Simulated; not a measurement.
# SbC: a trial structure relaxed, part 3 of 4

Where does SbC go from the start given, DyNi type (Pnma, No. 62)?

DFT PBE, scalar-relativistic, plane waves, PAW. The steps go on from the part before.

**4. Coarse relaxation (candidate A)**

input.yaml

```yaml
crystal:
  lattice:
    - [6.593665972, 0.0, 0.0]
    - [0.0, 3.4228933241, 0.0]
    - [0.0, 0.0, 5.6157733111]
  atoms:
    - { symbol: Sb, position: [0.125416196, 0.25, 0.2726453132] }
    - { symbol: Sb, position: [0.374583804, 0.75, 0.7726453132] }
    - { symbol: Sb, position: [0.625416196, 0.25, 0.2273546868] }
    - { symbol: Sb, position: [0.874583804, 0.75, 0.7273546868] }
    - { symbol: C, position: [0.1572603791, 0.25, 0.6637814225] }
    - { symbol: C, position: [0.3427396209, 0.75, 0.1637814225] }
    - { symbol: C, position: [0.6572603791, 0.25, 0.8362185775] }
    - { symbol: C, position: [0.8427396209, 0.75, 0.3362185775] }
basis:
  ecutwfc: 420
kpoints:
  mp_grid: { grid: [4, 6, 4] }
hamiltonian:
  xc: pbe
scf:
  occupations: { method: gaussian, width: 0.1 }
  lower_state_search: "off"
output:
  forces: true
  stress: true
  eigenvalues: true
relax:
  adjacent_minimum: "off"
  f_tol: 0.04
  max_steps: 70
  cell: { stress_tol: 0.4 }
```

The run is started by

```
$ dft run input.yaml --threads 1 --pin off --max-ram 2560MiB --backend cpu --events-out ev --progress --plain --runs-dir out
```

Standard output:

```text
Warning: RAYON_NUM_THREADS=1 ignored (pool sized by the plan → 1); use --threads N
Engine: dft, x86_64-unknown-linux-gnu
Pseudopotentials: kind: paw
Pseudopotential: Sb, paw, valence charge 15, recommended cutoff 420 eV (normal), Sb.paw
Pseudopotential: C, paw, valence charge 4, recommended cutoff 420 eV (normal), C.paw
Functional definition: PBE
  parameter kappa = 0.804
  parameter beta = 0.06672455060314922
  exchange = pbe_x(kappa = kappa, mu = beta*pi^2/3)
  correlation = pbe_c(beta = beta)
Crystal: 8 atoms, lattice volume = 126.745 Å³
Basis set: ecut = 420 eV, 2507 PW (Γ), exchange–correlation on 90×48×80 points (8 copies of the dense FFT grid, shifted against one another)
Bands: 46, of which v1, the nominal top of the filled ones, is band 38 counted from 1 (37 counted from 0)
Symmetry: 8 space group operations
Space group: Pnma (ITA 62), of the structure as read, at distance tolerance 5.0e-5 Å
k-points: 36 of 96
Non-local potential: Sb, projectors of the file, l = 0: 2, l = 1: 2, l = 2: 2, l = 3: 2
Non-local potential: C, projectors of the file, l = 0: 2, l = 1: 2, l = 2: 1
PAW form: soft (Blöchl's): semilocal exchange-correlation on the pseudo side does not see the compensation charge
PAW one-centre angular grid: Sb, 590 points (default); XC on 64 Gauss nodes
PAW one-centre angular grid: C, 110 points (default); XC on 64 Gauss nodes
Initial density: superposition of atomic densities (neutral atoms: chi_scale 0, normalization atom), corrected by the library's trained network
Initial wavefunctions: pseudopotential atomic-orbital guess
Functional: x = pbe(κ = 0.804, μ = 0.2195149727645171), c = pbe(β = 0.06672455060314922)
SCF iter   1: F=—  HF=-26930.139800 eV  |F-HF|=—  |Δ(HF+E_count)|=         —  Δρ=4.67e-3  dr2=2.61e-2  ethr=1.77e-3  ⟨swp⟩=6.8  Hψ=6740  notcnv=0  defer=2
preconditioner: auto → Kerker (q_TF=auto, 2.505 Å⁻¹)  [metal: Δε(μ)=0.009 eV  Ē_g=9.065 eV  σ=0.100 eV  W_gap=0.05  n_scr=38 (ndim 8)  ℏωp=19.8 eV  f_vac=0.000  D(μ)=2.95/eV (n_scr^D=12)]
SCF iter   2: F=—  HF=-26930.133315 eV  |F-HF|=—  |Δ(HF+E_count)|=   6.48e-3  Δρ=2.29e-3  dr2=5.58e-3  ethr=3.44e-5  ⟨swp⟩=2.2  Hψ=2455  notcnv=0  defer=5
SCF iter   3: F=—  HF=-26930.132626 eV  |F-HF|=—  |Δ(HF+E_count)|=   6.90e-4  Δρ=7.43e-4  dr2=7.35e-4  ethr=7.34e-6  ⟨swp⟩=2.5  Hψ=2297  notcnv=0  defer=5
SCF iter   4: F=—  HF=-26930.132568 eV  |F-HF|=—  |Δ(HF+E_count)|=   5.76e-5  Δρ=1.88e-4  dr2=5.12e-5  ethr=9.67e-7  ⟨swp⟩=2.2  Hψ=2162  notcnv=0  defer=5
SCF iter   5: F=—  HF=-26930.132582 eV  |F-HF|=—  |Δ(HF+E_count)|=   1.37e-5  Δρ=6.05e-5  dr2=4.51e-6  ethr=6.74e-8  ⟨swp⟩=2.2  Hψ=2137  notcnv=0  defer=5
SCF iter   6: F=—  HF=-26930.132584 eV  |F-HF|=—  |Δ(HF+E_count)|=   1.93e-6  Δρ=1.14e-5  dr2=2.65e-7  ethr=5.93e-9  ⟨swp⟩=2.0  Hψ=2107  notcnv=0  defer=5
SCF iter   7: F=-26930.132584 eV  HF=-26930.132584 eV  |F-HF|=4.06e-9  |Δ(HF+E_count)|=   6.69e-8  Δρ=3.95e-6  dr2=2.56e-8  ethr=1.32e-10  ⟨swp⟩=9.4  Hψ=6550  notcnv=0
SCF 1 converged in 7 iterations: F = -26930.132584 eV  dr2 = 2.56e-8
relax step   1: F+E_penalty+E_count = -26930.13258371 eV  Δ(F+E_penalty+E_count) = +0.000e0 eV  max|allowed force component| = 8.415e-2 eV/Å  Δτ_max = 0.0000 Å  P = +0.153 GPa  Ω = 126.745 Å³  (7 SCF iters, dr2 threshold 1.00e-7 eV, accepted)
Crystal: 8 atoms, lattice volume = 126.919 Å³
Basis set: ecut = 420 eV, 2495 PW (Γ), exchange–correlation on 90×48×80 points (8 copies of the dense FFT grid, shifted against one another)
Initial density: handed on by an earlier stage of this run
Initial wavefunctions: those handed on with the density
iter 1 solved again at ethr=6.44e-5 eV; its pass at ethr=3.10e-3 eV (dr2=4.89e-2 eV) is discarded
SCF iter   1: F=—  HF=-26930.049696 eV  |F-HF|=—  |Δ(HF+E_count)|=         —  Δρ=7.74e-3  dr2=4.90e-2  ethr=6.44e-5  ⟨swp⟩=1.6  Hψ=8976  notcnv=0
preconditioner: auto → Kerker (q_TF=auto, 2.505 Å⁻¹)  [metal: Δε(μ)=0.045 eV  Ē_g=9.033 eV  σ=0.100 eV  W_gap=0.24  n_scr=38 (ndim 8)  ℏωp=19.8 eV  f_vac=0.000  D(μ)=3.73/eV (n_scr^D=26)]
SCF iter   2: F=—  HF=-26930.041796 eV  |F-HF|=—  |Δ(HF+E_count)|=   7.90e-3  Δρ=4.46e-3  dr2=1.89e-2  ethr=6.44e-5  ⟨swp⟩=1.0  Hψ=1656  notcnv=0
SCF iter   3: F=—  HF=-26930.036836 eV  |F-HF|=—  |Δ(HF+E_count)|=   4.96e-3  Δρ=6.17e-4  dr2=4.44e-4  ethr=2.49e-5  ⟨swp⟩=2.0  Hψ=2235  notcnv=0
SCF iter   4: F=—  HF=-26930.036860 eV  |F-HF|=—  |Δ(HF+E_count)|=   2.43e-5  Δρ=2.13e-4  dr2=4.85e-5  ethr=5.84e-7  ⟨swp⟩=2.2  Hψ=2303  notcnv=0
SCF iter   5: F=—  HF=-26930.036871 eV  |F-HF|=—  |Δ(HF+E_count)|=   1.10e-5  Δρ=3.47e-5  dr2=1.66e-6  ethr=6.38e-8  ⟨swp⟩=2.0  Hψ=2270  notcnv=0
SCF iter   6: F=-26930.036871 eV  HF=-26930.036871 eV  |F-HF|=6.05e-8  |Δ(HF+E_count)|=   5.23e-7  Δρ=1.03e-5  dr2=1.79e-7  ethr=1.05e-9  ⟨swp⟩=6.5  Hψ=6552  notcnv=0
SCF 2 converged in 6 iterations: F = -26930.036871 eV  dr2 = 1.79e-7
relax step   2: F+E_penalty+E_count = -26930.03687134 eV  Δ(F+E_penalty+E_count) = +9.571e-2 eV  max|allowed force component| = 2.695e-1 eV/Å  Δτ_max = 0.0395 Å  P = -0.544 GPa  Ω = 126.919 Å³  energy of the carried Pulay correction = -2.131e-4 eV  (6 SCF iters, dr2 threshold 8.00e-7 eV, rejected (line search))
Crystal: 8 atoms, lattice volume = 126.900 Å³
iter 1 solved again at ethr=3.11e-5 eV; its pass at ethr=3.10e-3 eV (dr2=2.37e-2 eV) is discarded
SCF iter   1: F=—  HF=-26930.168883 eV  |F-HF|=—  |Δ(HF+E_count)|=         —  Δρ=5.23e-3  dr2=2.36e-2  ethr=3.11e-5  ⟨swp⟩=2.0  Hψ=8479  notcnv=0
preconditioner: auto → Kerker (q_TF=auto, 2.505 Å⁻¹)  [metal: Δε(μ)=0.022 eV  Ē_g=9.058 eV  σ=0.100 eV  W_gap=0.12  n_scr=38 (ndim 8)  ℏωp=19.8 eV  f_vac=0.000  D(μ)=3.56/eV (n_scr^D=26)]
SCF iter   2: F=—  HF=-26930.164795 eV  |F-HF|=—  |Δ(HF+E_count)|=   4.09e-3  Δρ=2.95e-3  dr2=8.60e-3  ethr=3.10e-5  ⟨swp⟩=1.0  Hψ=1656  notcnv=0
SCF iter   3: F=—  HF=-26930.162464 eV  |F-HF|=—  |Δ(HF+E_count)|=   2.33e-3  Δρ=4.35e-4  dr2=2.98e-4  ethr=1.13e-5  ⟨swp⟩=2.1  Hψ=2221  notcnv=0
SCF iter   4: F=—  HF=-26930.162459 eV  |F-HF|=—  |Δ(HF+E_count)|=   5.00e-6  Δρ=1.84e-4  dr2=2.99e-5  ethr=3.93e-7  ⟨swp⟩=2.1  Hψ=2221  notcnv=0
SCF iter   5: F=—  HF=-26930.162458 eV  |F-HF|=—  |Δ(HF+E_count)|=   1.11e-6  Δρ=2.27e-5  dr2=5.07e-7  ethr=3.93e-8  ⟨swp⟩=2.1  Hψ=2321  notcnv=0
SCF iter   6: F=—  HF=-26930.162460 eV  |F-HF|=—  |Δ(HF+E_count)|=   1.79e-6  Δρ=6.55e-6  dr2=4.76e-8  ethr=6.68e-10  ⟨swp⟩=2.4  Hψ=3007  notcnv=0
SCF iter   7: F=-26930.162460 eV  HF=-26930.162460 eV  |F-HF|=8.37e-10  |Δ(HF+E_count)|=   1.77e-8  Δρ=1.68e-6  dr2=3.43e-9  ethr=6.74e-12  ⟨swp⟩=6.3  Hψ=6964  notcnv=0
SCF 3 converged in 7 iterations: F = -26930.162460 eV  dr2 = 3.43e-9
relax step   3: F+E_penalty+E_count = -26930.16245968 eV  Δ(F+E_penalty+E_count) = -2.988e-2 eV  max|allowed force component| = 1.187e-1 eV/Å  Δτ_max = 0.0214 Å  P = -0.245 GPa  Ω = 126.900 Å³  energy of the carried Pulay correction = -1.893e-4 eV  (7 SCF iters, accepted)
[... 10 lines left out ...]
relax step   4: F+E_penalty+E_count = -26930.18005411 eV  Δ(F+E_penalty+E_count) = -1.759e-2 eV  max|allowed force component| = 7.864e-2 eV/Å  Δτ_max = 0.0473 Å  P = +0.144 GPa  Ω = 126.916 Å³  energy of the carried Pulay correction = -2.087e-4 eV  (6 SCF iters, dr2 threshold 8.00e-7 eV, accepted)
[... 11 lines left out ...]
relax step   5: F+E_penalty+E_count = -26930.18451008 eV  Δ(F+E_penalty+E_count) = -4.456e-3 eV  max|allowed force component| = 9.145e-2 eV/Å  Δτ_max = 0.0359 Å  P = +0.004 GPa  Ω = 128.022 Å³  energy of the carried Pulay correction = -1.553e-3 eV  (6 SCF iters, dr2 threshold 3.87e-7 eV, accepted)
[... 10 lines left out ...]
relax step   6: F+E_penalty+E_count = -26930.18566503 eV  Δ(F+E_penalty+E_count) = -1.155e-3 eV  max|allowed force component| = 3.613e-2 eV/Å  Δτ_max = 0.0380 Å  P = +0.282 GPa  Ω = 128.984 Å³  energy of the carried Pulay correction = -2.713e-3 eV  (5 SCF iters, dr2 threshold 5.23e-7 eV, accepted)
[... 9 lines left out ...]
relax step   7: F+E_penalty+E_count = -26930.18670307 eV  Δ(F+E_penalty+E_count) = -1.038e-3 eV  max|allowed force component| = 1.061e-2 eV/Å  Δτ_max = 0.0114 Å  P = -0.060 GPa  Ω = 129.458 Å³  energy of the carried Pulay correction = -3.281e-3 eV  (5 SCF iters, dr2 threshold 8.00e-7 eV, accepted)
Basis set: ecut = 420 eV, 2535 PW (Γ), exchange–correlation on 96×48×80 points (8 copies of the dense FFT grid, shifted against one another)
Initial wavefunctions: pseudopotential atomic-orbital guess (no wavefunctions were taken with the density)
iter 1 solved again at ethr=3.29e-7 eV; its pass at ethr=3.10e-3 eV (dr2=2.50e-4 eV) is discarded
SCF iter   1: F=—  HF=-26930.190944 eV  |F-HF|=—  |Δ(HF+E_count)|=         —  Δρ=1.10e-4  dr2=2.25e-6  ethr=3.29e-7  ⟨swp⟩=3.0  Hψ=10441  notcnv=0
preconditioner: auto → Kerker (q_TF=auto, 2.497 Å⁻¹)  [metal: Δε(μ)=0.043 eV  Ē_g=9.019 eV  σ=0.100 eV  W_gap=0.24  n_scr=38 (ndim 8)  ℏωp=19.6 eV  f_vac=0.000  D(μ)=5.00/eV (n_scr^D=42)]
SCF iter   2: F=—  HF=-26930.190966 eV  |F-HF|=—  |Δ(HF+E_count)|=   2.17e-5  Δρ=5.89e-5  dr2=5.52e-7  ethr=2.97e-9  ⟨swp⟩=2.0  Hψ=2309  notcnv=0
SCF iter   3: F=—  HF=-26930.190970 eV  |F-HF|=—  |Δ(HF+E_count)|=   3.69e-6  Δρ=6.30e-6  dr2=1.49e-8  ethr=7.26e-10  ⟨swp⟩=2.0  Hψ=2318  notcnv=0
SCF iter   4: F=-26930.190970 eV  HF=-26930.190970 eV  |F-HF|=5.49e-10  |Δ(HF+E_count)|=   3.57e-8  Δρ=1.12e-6  dr2=1.81e-9  ethr=6.74e-12  ⟨swp⟩=6.6  Hψ=6212  notcnv=0
SCF 8 converged in 4 iterations: F = -26930.190970 eV  dr2 = 1.81e-9
relax step   8: F+E_penalty+E_count = -26930.19096977 eV  Δ(F+E_penalty+E_count) = -4.267e-3 eV  max|allowed force component| = 1.097e-2 eV/Å  Δτ_max = 0.0000 Å  P = -0.025 GPa  Ω = 129.458 Å³  stress off target by 2.16e-1 GPa  SCF on the basis re-selected at this cell (its energy is not comparable with the rows above)  (4 SCF iters)
basis re-selected at this cell: Δ(F+E_penalty+E_count) = -4.267e-3 eV, ΔP = +0.036 GPa vs the last step (what re-selecting the basis moved, of the pressure what is left beyond the Pulay correction that the steps carried, after the strain that the cell walked since its last selection, with what the two solves' SCF thresholds leave and, on support functions, any second-order correction that the steps lacked; it is no measure of the basis error at this ecutwfc). The dense FFT grid was sized anew with the basis: this SCF ran on 48×24×40 points, the steps before it on 45×24×40, so part of this shift can come from that change (see relax.cell in the input reference). This SCF's stress stands 2.16e-1 GPa from its target on what of the cell is left free (relax.cell.stress_tol is 4.00e-1 GPa) and its largest allowed force component is 1.10e-2 eV/Å (relax.f_tol is 4.00e-2 eV/Å): within both
SCF converged after 4 iterations
Free energy (F): -26930.190970 eV
Harris-Foulkes:  -26930.190970 eV  (|F-HF|=5.49e-10)
Internal energy: -26930.165955 eV  (E = F + TS)
E sigma→0 (E₀):  -26930.178462 eV
Entropy (-TS):   -0.025015 eV (-3.127 meV/atom)
Fermi energy:    11.977917 eV
--- Per-component energies (eV) ---
  E_band       = -490.007000
  E_kinetic    = 1166.469633
  E_local      = -6001.397047  (includes V_loc(G=0)·N_el)
  E_nonlocal   = 1564.190755
  E_hartree    = 2704.826299
  E_xc         = -742.699617
  E_vxc        = -619.202296  (∫ρ·V_xc dr)
  E_paw        = -18700.832305  (= ΣΔE_a)
  E_vpaw       = -2009.721063  (= ΣTr[D̂ρ^β])
  E_aug_tail   = 0.000015  (compensation charges beyond the density's cutoff)
  E_ewald      = -6920.723686
  E_smearing   = -0.025015  (= −TS)
  E_closure    = -0.000000  (closes the sum)
  Σ components = -26930.190970   (vs F -26930.190970, Δ=0.00e0)
--- Forces (eV/Å), atoms counted from 1 ---
  atom   1  Sb     0.00473859    -0.00000000     0.00149844
  atom   2  Sb    -0.00473859     0.00000000     0.00149844
  atom   3  Sb     0.00473859    -0.00000000    -0.00149844
  atom   4  Sb    -0.00473859     0.00000000    -0.00149844
  atom   5  C      0.01097184     0.00000000    -0.00653939
  atom   6  C     -0.01097184    -0.00000000    -0.00653939
  atom   7  C      0.01097184     0.00000000     0.00653939
  atom   8  C     -0.01097184    -0.00000000     0.00653939
  max |Σ_I F_I| component: 7.83e-18 eV/Å
--- Stress (GPa, compression-positive) ---
        0.192048       0.000000      -0.000000
        0.000000      -0.215738       0.000000
       -0.000000       0.000000      -0.050515
  P = ⅓ Tr σ = -0.0247 GPa (-0.247 kbar)
--- Band table (eV; the first three rows and the last of 36) ---
  k-point 0: bands = ["-17.5296", "-17.5174", "-17.5026", "-17.4974", "-17.4951", "-17.4822", "-17.4725", "-17.4715", "-17.4620", "-17.4593", "-17.4591", "-17.4580", "-17.4516", "-17.4415", "-17.4404", "-17.4346", "-17.4286", "-17.4225", "-17.4222", "-17.4147", "-3.2565", "-1.3000", "0.1319", "0.3756", "1.7306", "3.8823", "4.9106", "5.2399", "7.2274", "8.3391", "8.9091", "9.5368", "10.0245", "10.1896", "10.3663", "11.0132", "11.1311", "11.1932", "12.9124", "13.9796", "14.5752", "14.7740", "15.0189", "15.2770", "15.6619", "16.2676"]
  k-point 1: bands = ["-17.5279", "-17.5192", "-17.5022", "-17.4983", "-17.4919", "-17.4819", "-17.4758", "-17.4743", "-17.4648", "-17.4636", "-17.4566", "-17.4565", "-17.4522", "-17.4380", "-17.4362", "-17.4298", "-17.4267", "-17.4252", "-17.4222", "-17.4191", "-2.9973", "-1.0691", "-1.0491", "0.7224", "1.5472", "3.9131", "5.0138", "6.1172", "8.2171", "8.3155", "8.5560", "9.7138", "9.9187", "9.9280", "10.2003", "10.8702", "11.0896", "11.1241", "13.2582", "13.3921", "14.1112", "14.8030", "14.9795", "14.9960", "15.9111", "16.5463"]
  k-point 2: bands = ["-17.5236", "-17.5236", "-17.5005", "-17.5005", "-17.4836", "-17.4836", "-17.4802", "-17.4802", "-17.4674", "-17.4674", "-17.4533", "-17.4533", "-17.4441", "-17.4441", "-17.4297", "-17.4297", "-17.4255", "-17.4255", "-17.4231", "-17.4231", "-2.2388", "-2.2388", "-0.3211", "-0.3211", "2.5837", "2.5837", "6.8096", "6.8096", "8.1174", "8.1174", "9.1497", "9.1497", "9.4468", "9.4468", "10.6499", "10.6499", "11.0172", "11.0172", "13.7498", "13.7498", "14.1451", "14.1451", "14.6960", "14.6960", "15.6967", "15.6967"]
  k-point 35: bands = ["-17.5012", "-17.5012", "-17.5012", "-17.5012", "-17.4639", "-17.4639", "-17.4639", "-17.4639", "-17.4542", "-17.4542", "-17.4542", "-17.4542", "-17.4427", "-17.4427", "-17.4427", "-17.4427", "-17.4267", "-17.4267", "-17.4267", "-17.4267", "0.5277", "0.5277", "0.5277", "0.5277", "2.6198", "2.6198", "2.6198", "2.6198", "8.0482", "8.0482", "8.0482", "8.0482", "8.9570", "8.9570", "8.9570", "8.9570", "10.7496", "10.7496", "10.7496", "10.7496", "14.4765", "14.4765", "14.4765", "14.4765", "17.0078", "17.0078"]
--- Relaxed structure (7 steps of the walk, 6 accepted, 1 SCFs on fresh bases) ---
  F+E_penalty+E_count = -26930.19096977 eV   max|allowed force component| = 1.097e-2 eV/Å   (the final SCF, on the basis selected at the relaxed cell)
  cell:  # Å, volume = 129.4581 Å³
    - [6.804050806606559, -2.148870556302828e-32, -1.2640399711472908e-34]
    - [-1.0892703191551725e-32, 3.3979262569289803, -5.2084796001583405e-34]
    - [-1.0765728752831292e-34, -8.545297197559838e-34, 5.599481595547863]
  atoms:
    - { symbol: Sb, position: [0.1325748419466291, 0.25, 0.26511090485849625] }
    - { symbol: Sb, position: [0.36742515805337084, 0.7499999999999999, 0.7651109048584961] }
    - { symbol: Sb, position: [0.632574841946629, 0.25, 0.23488909514150372] }
    - { symbol: Sb, position: [0.8674251580533707, 0.7499999999999999, 0.7348890951415037] }
    - { symbol: C, position: [0.1700010892065676, 0.25, 0.6560222712234686] }
    - { symbol: C, position: [0.3299989107934323, 0.7499999999999999, 0.1560222712234686] }
    - { symbol: C, position: [0.6700010892065675, 0.25, 0.8439777287765311] }
    - { symbol: C, position: [0.8299989107934322, 0.7499999999999999, 0.3439777287765313] }
```

Run time: 3.5 min. Hardware: 1 thread of an x86-64 CPU, shared host; peak memory 0.5 GiB.

The steps of the relaxation:

```csv
step,E - E(step 1) (eV/cell),largest force component (eV/Å),pressure (GPa),volume (Å³)
1,0.0000,0.0841,0.15,126.74
2,0.0957,0.2695,-0.54,126.92
3,-0.0299,0.1187,-0.25,126.90
4,-0.0475,0.0786,0.14,126.92
5,-0.0519,0.0914,0.00,128.02
6,-0.0531,0.0361,0.28,128.98
7,-0.0541,0.0106,-0.06,129.46
8,-0.0584,0.0110,-0.02,129.46
```

Step 1 is the start. Step 8 repeats the geometry before it on a plane-wave basis chosen anew for that cell, so its energy need not be comparable with the rows above. Step 2 was tried and not accepted.

|  | before | after | change |
| --- | --- | --- | --- |
| a (Å) | 6.594 | 6.804 | +3.2 % |
| b (Å) | 3.423 | 3.398 | -0.7 % |
| c (Å) | 5.616 | 5.599 | -0.3 % |
| volume (Å³/atom) | 15.84 | 16.18 | +2.1 % |
| shortest distance (Å) | 2.207 | 2.204 | -0.1 % |
| space group (0.01 Å) | Pnma | Pnma | same |

Forces and stress were held to the start's 8 operations: a distortion of lower symmetry was not tested.

(Part 3 of 4 ends here.)
